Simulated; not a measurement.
# Y4Au: one candidate of a structure search

The task: take a trial cell of Y4Au to zero force and stress.

Computed with an electronic-structure code (DFT PBE, scalar-relativistic, plane waves, PAW, unless a step's input says otherwise).

## (1) The starting structure

The structure is cubic, space group Pm-3m (No. 221). Conventional cell: a = 5.053 Å, b = 5.053 Å, c = 5.053 Å, α = 90.00°, β = 90.00°, γ = 90.00°. Y (site symmetry 4/mmm) has 2 Au at 2.53 Å as nearest neighbours. Y (site symmetry m-3m) has 12 Y at 3.57 Å as nearest neighbours. Au (site symmetry m-3m) is surrounded by 6 Y at 2.53 Å.

Coordinates:

```cif
data_structure
_symmetry_space_group_name_H-M 'P 1'
_symmetry_Int_Tables_number 1
_cell_length_a 5.0531
_cell_length_b 5.0531
_cell_length_c 5.0531
_cell_angle_alpha 90.000
_cell_angle_beta 90.000
_cell_angle_gamma 90.000
_cell_volume 129.02
loop_
_atom_site_label
_atom_site_type_symbol
_atom_site_fract_x
_atom_site_fract_y
_atom_site_fract_z
_atom_site_occupancy
Y1 Y 0.50000 0.00000 0.00000 1
Y2 Y 0.00000 0.50000 0.00000 1
Y3 Y 0.00000 0.00000 0.50000 1
Y4 Y 0.50000 0.50000 0.50000 1
Au1 Au 0.00000 0.00000 0.00000 1
```

Recipe of the guess: random cell by space group and Wyckoff sites (Pm-3m, No. 221). Lengths come from tabulated atomic sizes and are only a guess.

## (2) Probe: one point on a coarse mesh

File input.yaml:

```yaml
crystal:
  lattice:
    - [5.05309001, 0.0, 0.0]
    - [0.0, 5.05309001, 0.0]
    - [0.0, 0.0, 5.05309001]
  atoms:
    - { symbol: "Y", position: [0.5, 0.0, 0.0] }
    - { symbol: "Y", position: [0.0, 0.5, 0.0] }
    - { symbol: "Y", position: [0.0, 0.0, 0.5] }
    - { symbol: "Y", position: [0.5, 0.5, 0.5] }
    - { symbol: Au, position: [0.0, 0.0, 0.0] }
basis:
  ecutwfc: 420
kpoints:
  mp_grid: { grid: [4, 4, 4] }
hamiltonian:
  xc: pbe
scf:
  occupations: { method: gaussian, width: 0.1 }
  lower_state_search: "off"
output:
  forces: true
  stress: true
  eigenvalues: true
```

Run with:

```sh
$ dft run input.yaml --threads 1 --pin off --max-ram 2048MiB --backend cpu --events-out ev --progress --plain --runs-dir out
```

What it wrote (excerpt; [...] marks lines left out):

```text
[...]
SCF converged after 7 iterations
Free energy (F): -28541.699928 eV
[...]
E sigma→0 (E₀):  -28541.688713 eV
Entropy (-TS):   -0.022429 eV (-4.486 meV/atom)
Fermi energy:    12.817367 eV
[...]
--- Forces (eV/Å), atoms counted from 1 ---
  atom   1  Y     -0.00000000    -0.00000000     0.00000000
  atom   2  Y      0.00000000     0.00000000    -0.00000000
  atom   3  Y      0.00000000    -0.00000000     0.00000000
  atom   4  Y      0.00000000    -0.00000000     0.00000000
  atom   5  Au    -0.00000000     0.00000000     0.00000000
[...]
--- Stress (GPa, compression-positive) ---
       25.035609       0.000000       0.000000
        0.000000      25.035609       0.000000
        0.000000      -0.000000      25.035609
  P = ⅓ Tr σ = 25.0356 GPa (250.356 kbar)
--- Band table (eV; the first three rows and the last of 10) ---
[...]
```

It took 2.9 s on 1 thread of Arm Neoverse V1, shared host; peak memory 0.37 GiB.

The probe gives pressure 25.0 GPa, largest force 0.00 eV/Å, gap on this mesh none (metal). A cheap, loose relaxation comes first.

[end of part 1 of 3]
